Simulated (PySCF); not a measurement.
# C₂H₄B₂O₄: a tour of settings, part 2 of 2

PySCF 2.14.0. Atoms count from 0. The steps go on from the part before.

### Step 5. Spin-spin couplings: wB97X-D/aug-pcSseg-1

The job: settings as JSON, then the geometry in Å.

```
{"job": {"kind": "j", "xc": "wB97X-D", "basis": "aug-pcSseg-1"}, "charge": 0, "multiplicity": 1}
O      2.775287    -1.288505     0.258791
B      2.141660    -0.082587     0.200471
O      2.882923     1.043723     0.192716
C      0.609910     0.024458     0.144124
C     -0.598886     0.023315     0.096099
B     -2.133351     0.095175     0.053696
O     -2.832339    -1.031072    -0.196627
O     -2.815066     1.256504     0.266565
H      2.209453    -2.057811     0.258185
H      3.826227     0.882412     0.228023
H     -3.780595    -0.896797    -0.205564
H     -2.284023     2.030500     0.442214
```

With the program's defaults for keys left out, this is: wB97X-D/aug-pcSseg-1 indirect spin-spin coupling, non-relativistic, gas phase.

The log of the run:

```text
coarse grid: 11168 points
cycle   1  E = -428.9150432985  dE =  1.429e+00  |g| = 1.192e+00  |ddm| = 8.520e+00
cycle   2  E = -428.8879108404  dE =  2.713e-02  |g| = 1.328e+00  |ddm| = 3.560e+00
cycle   3  E = -429.1736648257  dE = -2.858e-01  |g| = 7.055e-02  |ddm| = 1.751e+00
cycle   4  E = -429.1748605698  dE = -1.196e-03  |g| = 2.486e-02  |ddm| = 2.952e-01
cycle   5  E = -429.1750313050  dE = -1.707e-04  |g| = 7.004e-03  |ddm| = 7.523e-02
cycle   6  E = -429.1750416881  dE = -1.038e-05  |g| = 2.907e-03  |ddm| = 1.600e-02
cycle   7  E = -429.1750431727  dE = -1.485e-06  |g| = 8.195e-04  |ddm| = 5.171e-03
final grid: 111152 points
cycle   8  E = -429.2536020076  dE = -1.557e-04  |g| = 5.909e-03  |ddm| = 3.579e-01
cycle   9  E = -429.2536048968  dE = -2.889e-06  |g| = 5.489e-03  |ddm| = 5.553e-02
cycle  10  E = -429.2536097365  dE = -4.840e-06  |g| = 8.059e-04  |ddm| = 6.283e-03
cycle  11  E = -429.2536099281  dE = -1.916e-07  |g| = 3.101e-04  |ddm| = 4.743e-03
cycle  12  E = -429.2536099510  dE = -2.289e-08  |g| = 1.362e-04  |ddm| = 8.832e-04
cycle  13  E = -429.2536099557  dE = -4.733e-09  |g| = 4.475e-05  |ddm| = 2.751e-04
cycle  14  E = -429.2536099563  dE = -6.210e-10  |g| = 1.120e-05  |ddm| = 1.641e-04
converged SCF energy = -429.2536099563

Indirect spin-spin couplings (Hz)
  i      j    bonds     total        FC       PSO       DSO        SD
  0 O    1 B    1    -23.678   -28.494     5.090    -0.139    -0.135
  0 O    3 C    2     -1.169    -1.170    -0.002     0.003         -
  0 O    4 C    3     -0.754    -0.667    -0.121     0.034         -
  0 O    5 B    4      0.151     0.124     0.016     0.016    -0.003
  0 O    8 H    1    -92.870   -81.500   -11.042    -0.328         -
  0 O    9 H    3     -0.717    -1.199     0.516    -0.035         -
  1 B    2 O    1    -25.525   -30.314     5.130    -0.135    -0.205
  1 B    3 C    1    132.095   132.761    -1.330     0.356     0.309
  1 B    4 C    2     20.392    18.531     1.464    -0.087     0.484
  1 B    5 B    3      2.123     2.117     0.013    -0.017     0.010
  1 B    6 O    4      0.287     0.267     0.010     0.011    -0.000
  1 B    8 H    2      3.758     5.056    -0.276    -0.947    -0.075
  1 B    9 H    2      0.871     2.238    -0.335    -0.936    -0.095
  2 O    3 C    2    -14.339   -14.331     0.001    -0.009         -
  2 O    4 C    3     -3.255    -3.081    -0.205     0.031         -
  2 O    5 B    4      0.271     0.253     0.008     0.012    -0.001
  2 O    8 H    3     -1.154    -1.517    -0.098     0.461         -
  2 O    9 H    1    -87.843   -76.174   -11.330    -0.340         -
  3 C    4 C    1    152.792   148.145     4.529     0.118         -
  3 C    5 B    2     20.426    18.547     1.477    -0.087     0.490
  3 C    6 O    3     -3.256    -3.115    -0.172     0.031         -
  3 C    7 O    3     -0.813    -0.654    -0.192     0.034         -
  3 C    8 H    3      1.407     1.235     0.012     0.161         -
  3 C    9 H    3      7.273     7.353     0.538    -0.618         -
  3 C   10 H    4      1.590     1.518     0.551    -0.479         -
  3 C   11 H    4     -0.167    -0.007    -0.124    -0.036         -
  4 C    5 B    1    132.235   132.907    -1.335     0.356     0.308
  4 C    6 O    2    -14.286   -14.268    -0.008    -0.009         -
  4 C    7 O    2     -1.148    -1.166     0.015     0.003         -
  4 C    8 H    4     -0.201    -0.010    -0.168    -0.023         -
  4 C    9 H    4      1.568     1.490     0.557    -0.478         -
  4 C   10 H    3      7.218     7.297     0.540    -0.619         -
  4 C   11 H    3      1.380     1.219     0.011     0.150         -
  5 B    6 O    1    -25.326   -30.123     5.141    -0.135    -0.209
  5 B    7 O    1    -23.825   -28.617     5.073    -0.139    -0.142
  5 B   10 H    2      0.762     2.132    -0.347    -0.929    -0.094
  5 B   11 H    2      3.869     5.157    -0.258    -0.957    -0.073
  6 O   10 H    1    -87.603   -75.931   -11.332    -0.340         -
  6 O   11 H    3     -1.159    -1.518    -0.103     0.462         -
  7 O   10 H    3     -0.729    -1.207     0.516    -0.037         -
  7 O   11 H    1    -93.193   -81.811   -11.055    -0.327         -
  8 H    9 H    4     -0.494    -0.002     2.705    -3.197         -
 10 H   11 H    4     -0.488     0.004     2.708    -3.199         -
```

Wall time 89 s (1 thread of Intel Xeon Platinum 8259CL at 2.50GHz, shared host); peak memory 1 GiB.

The basis is not made for couplings: without tight functions at the nuclei these values are rough.

A choice of the couplings up to four bonds, sorted by the number of bonds, with means over like pairs; isotopes 11B, 13C, 1H, 17O:

| pair | bonds | J (Hz) | Fermi contact (Hz) |
| --- | --- | --- | --- |
| C3–C4 | 1 | 152.8 | 148.1 |
| B1–C3 | 1 | 132.2 | 132.8 |
| O0–H8 | 1 | -90.4 | -78.9 |
| O0–B1 | 1 | -24.6 | -29.4 |
| B1–C4 | 2 | 20.4 | 18.5 |
| O0–C3 | 2 | -7.7 | -7.7 |
| B1–H8 | 2 | 2.3 | 3.6 |
| C3–H8 | 3 | 4.3 | 4.3 |
| B1–B5 | 3 | 2.1 | 2.1 |
| O0–C4 | 3 | -2.0 | -1.9 |

Means hide unlike values in this fixed geometry: O0–C3 from -14.3 to -1.1 Hz; C3–H8 from 1.4 to 7.3 Hz. They hold only if the pairs exchange fast.

The spin-dipole term was solved for some atoms only; pairs without it lack that part.

The response was solved for the nuclei of B, C, H alone, so couplings that need other nuclei can be missing.

Quadrupole couplings from the field gradients of the same density:

| atom | isotope | eQq/h (MHz) | η |
| --- | --- | --- | --- |
| O2 | 17O | -8.058 | 0.12 |
| O7 | 17O | -8.048 | 0.19 |
| O6 | 17O | -8.047 | 0.12 |
| O0 | 17O | -8.037 | 0.19 |
| B5 | 11B | 3.200 | 0.13 |
| B1 | 11B | 3.199 | 0.13 |

Shifts (PBE0/pcSseg-1, scaled to CDCl3 for protons on carbon, raw for the others) and these couplings together give the proton spectrum at 400 MHz below. Couplings to quadrupolar nuclei are left out.

¹H NMR δ 4.39 (br s, 4H).

### Step 6. Indirect couplings: wB97X-D/6-311+G(2d,p) in dichloromethane

The job, as its differences from that of step 5:

```diff
@@ -1,2 +1,2 @@
-{"job": {"kind": "j", "xc": "wB97X-D", "basis": "aug-pcSseg-1"}, "charge": 0, "multiplicity": 1}
+{"job": {"kind": "j", "xc": "wB97X-D", "basis": "6-311+G(2d,p)", "solvent": "dichloromethane", "scf": {"guess": "huckel"}}, "charge": 0, "multiplicity": 1}
 O      2.775287    -1.288505     0.258791
```

Method: wB97X-D/6-311+G(2d,p) indirect spin-spin coupling, non-relativistic, IEF-PCM dichloromethane.

The log of the run:

```text
final grid: 111152 points
cycle   1  E = -429.0017098644  dE = -1.673e+00  |g| = 1.492e+00  |ddm| = 1.673e+01
cycle   2  E = -429.0534753978  dE = -5.177e-02  |g| = 1.529e+00  |ddm| = 4.022e+00
cycle   3  E = -429.4218232400  dE = -3.683e-01  |g| = 1.287e-01  |ddm| = 3.792e+00
cycle   4  E = -429.4250146470  dE = -3.191e-03  |g| = 2.543e-02  |ddm| = 4.281e-01
cycle   5  E = -429.4252046905  dE = -1.900e-04  |g| = 7.218e-03  |ddm| = 1.503e-01
cycle   6  E = -429.4252151441  dE = -1.045e-05  |g| = 4.049e-03  |ddm| = 2.979e-02
cycle   7  E = -429.4252182142  dE = -3.070e-06  |g| = 7.247e-04  |ddm| = 9.184e-03
cycle   8  E = -429.4252184257  dE = -2.114e-07  |g| = 1.924e-04  |ddm| = 5.059e-03
cycle   9  E = -429.4252184425  dE = -1.688e-08  |g| = 5.867e-05  |ddm| = 1.362e-03
cycle  10  E = -429.4252184446  dE = -2.045e-09  |g| = 1.978e-05  |ddm| = 3.817e-04
cycle  11  E = -429.4252184449  dE = -2.696e-10  |g| = 1.508e-05  |ddm| = 1.103e-04
converged SCF energy = -429.4252184449

Indirect spin-spin couplings (Hz)
  i      j    bonds     total        FC       PSO       DSO        SD
  0 O    1 B    1    -12.670   -17.281     4.877    -0.139    -0.127
  0 O    3 C    2     -1.442    -1.420    -0.025     0.003         -
  0 O    4 C    3     -0.208    -0.141    -0.100     0.034         -
  0 O    8 H    1    -86.654   -76.667    -9.654    -0.333         -
  0 O    9 H    3     -1.311    -1.813     0.537    -0.036         -
  1 B    2 O    1    -15.494   -20.031     4.858    -0.135    -0.186
  1 B    3 C    1    105.806   106.376    -1.248     0.357     0.321
  1 B    4 C    2     21.238    19.457     1.411    -0.087     0.457
  1 B    5 B    3      1.528     1.523     0.013    -0.017     0.009
  1 B    6 O    4      0.278     0.255     0.011     0.011     0.000
  1 B    8 H    2     -0.779     0.455    -0.232    -0.940    -0.063
  1 B    9 H    2     -2.936    -1.656    -0.266    -0.931    -0.085
  2 O    3 C    2    -17.500   -17.507     0.015    -0.009         -
  2 O    4 C    3     -2.430    -2.237    -0.225     0.032         -
  2 O    5 B    4      0.265     0.244     0.009     0.012    -0.000
  2 O    8 H    3     -1.338    -1.677    -0.121     0.460         -
  2 O    9 H    1    -81.895   -71.649    -9.899    -0.347         -
  3 C    4 C    1    132.616   128.280     4.224     0.112         -
  3 C    5 B    2     21.275    19.476     1.423    -0.087     0.464
  3 C    6 O    3     -2.400    -2.239    -0.192     0.031         -
  3 C    7 O    3     -0.273    -0.139    -0.169     0.034         -
  3 C    8 H    3      1.814     1.659    -0.009     0.163         -
  3 C    9 H    3      8.063     8.141     0.538    -0.616         -
  3 C   10 H    4      1.292     1.207     0.563    -0.479         -
  4 C    5 B    1    105.990   106.564    -1.252     0.357     0.320
  4 C    6 O    2    -17.499   -17.497     0.007    -0.009         -
  4 C    7 O    2     -1.405    -1.398    -0.010     0.003         -
  4 C    9 H    4      1.305     1.215     0.568    -0.478         -
  4 C   10 H    3      8.052     8.128     0.540    -0.617         -
  4 C   11 H    3      1.782     1.637    -0.008     0.153         -
  5 B    6 O    1    -15.285   -19.827     4.867    -0.135    -0.190
  5 B    7 O    1    -12.799   -17.388     4.864    -0.139    -0.136
  5 B   10 H    2     -3.064    -1.780    -0.277    -0.923    -0.084
  5 B   11 H    2     -0.691     0.536    -0.216    -0.950    -0.061
  6 O   10 H    1    -81.539   -71.284    -9.908    -0.347         -
  6 O   11 H    3     -1.341    -1.676    -0.126     0.461         -
  7 O   10 H    3     -1.330    -1.829     0.537    -0.038         -
  7 O   11 H    1    -87.075   -77.088    -9.655    -0.332         -
  8 H    9 H    4     -0.572    -0.135     2.748    -3.185         -
 10 H   11 H    4     -0.566    -0.130     2.751    -3.187         -
```

It took 81 s on 1 thread of Intel Xeon Platinum 8259CL at 2.50GHz, shared host; peak memory 1.1 GiB.

The basis is not made for couplings: without tight functions at the nuclei these values are rough.

This run: J(C3,C4) 132.6 Hz, J(B1,C3) 105.9 Hz, J(O0,H8) -84.3 Hz (means over like pairs).

### Step 7. Comparing the runs: spin-spin couplings

Couplings (Hz), each a mean over the pairs like the one named, with basis size and wall time:

| run | C3–C4 | B1–C3 | O0–H8 | B1–C4 | O0–B1 | O0–C3 | C3–H8 | functions | time |
| --- | --- | --- | --- | --- | --- | --- | --- | --- | --- |
| wB97X-D/aug-pcSseg-1 | 152.8 | 132.2 | -90.4 | 20.4 | -24.6 | -7.7 | 4.3 | 244 | 89 s |
| wB97X-D/6-311+G(2d,p) in dichloromethane | 132.6 | 105.9 | -84.3 | 21.3 | -14.1 | -9.5 | 4.9 | 240 | 81 s |

### Step 8. Outcome

This closing draws on all 2 parts.

```
                                                                    quantity                                            value
     ¹³C shifts against TMS (PBE0/pcSseg-1, means over atoms taken as alike)                                        106.4 ppm
      ¹H shifts against TMS (PBE0/pcSseg-1, means over atoms taken as alike)                                         4.39 ppm
     ¹⁷O shifts against H2O (PBE0/pcSseg-1, means over atoms taken as alike)                                        128.7 ppm
¹¹B shifts against BF3·OEt2 (PBE0/pcSseg-1, means over atoms taken as alike)                                         18.5 ppm
                                             lowest singlet (PBE0/def2-SVPD)                      4.99 eV (249 nm), f = 0.000
                                    brightest single state of those computed                      state 2, 5.82 eV, f = 0.109
                                                              lowest triplet                                          4.34 eV
                        largest coupling of the table (wB97X-D/aug-pcSseg-1)                          ¹J(C,C) C3–C4, 152.8 Hz
                                     range of J(C3,C4), mean over like pairs                                132.6 to 152.8 Hz
                                               property runs in this session  5, of which 1 failed and 0 gave unsound results
```

**Reading.** Single values in the summary come from the first sound run of each kind (PBE0/pcSseg-1; PBE0/def2-SVPD; wB97X-D/aug-pcSseg-1), which need not be the best level. At PBE0/pcSseg-1: Shielding is most anisotropic at C3, C4 (span 277 ppm, paramagnetic term -186 ppm). The lowest singlet, at 4.99 eV, is HOMO→LUMO 0.99 and is dark; of the 6 states computed, the strongest absorption comes from state 2 at 5.82 eV. The lowest triplet lies 0.64 eV below the lowest singlet (triplets in Tamm-Dancoff, singlets in full TDDFT). Of the pairs tabulated at wB97X-D/aug-pcSseg-1, C3–C4 couples most strongly (152.8 Hz; Fermi contact 148.1 Hz). The coupling C3–C4, as a mean over pairs of its kind, runs from 132.6 Hz (wB97X-D/6-311+G(2d,p) in dichloromethane) to 152.8 Hz (wB97X-D/aug-pcSseg-1). Couplings from bases without tight functions are rough.
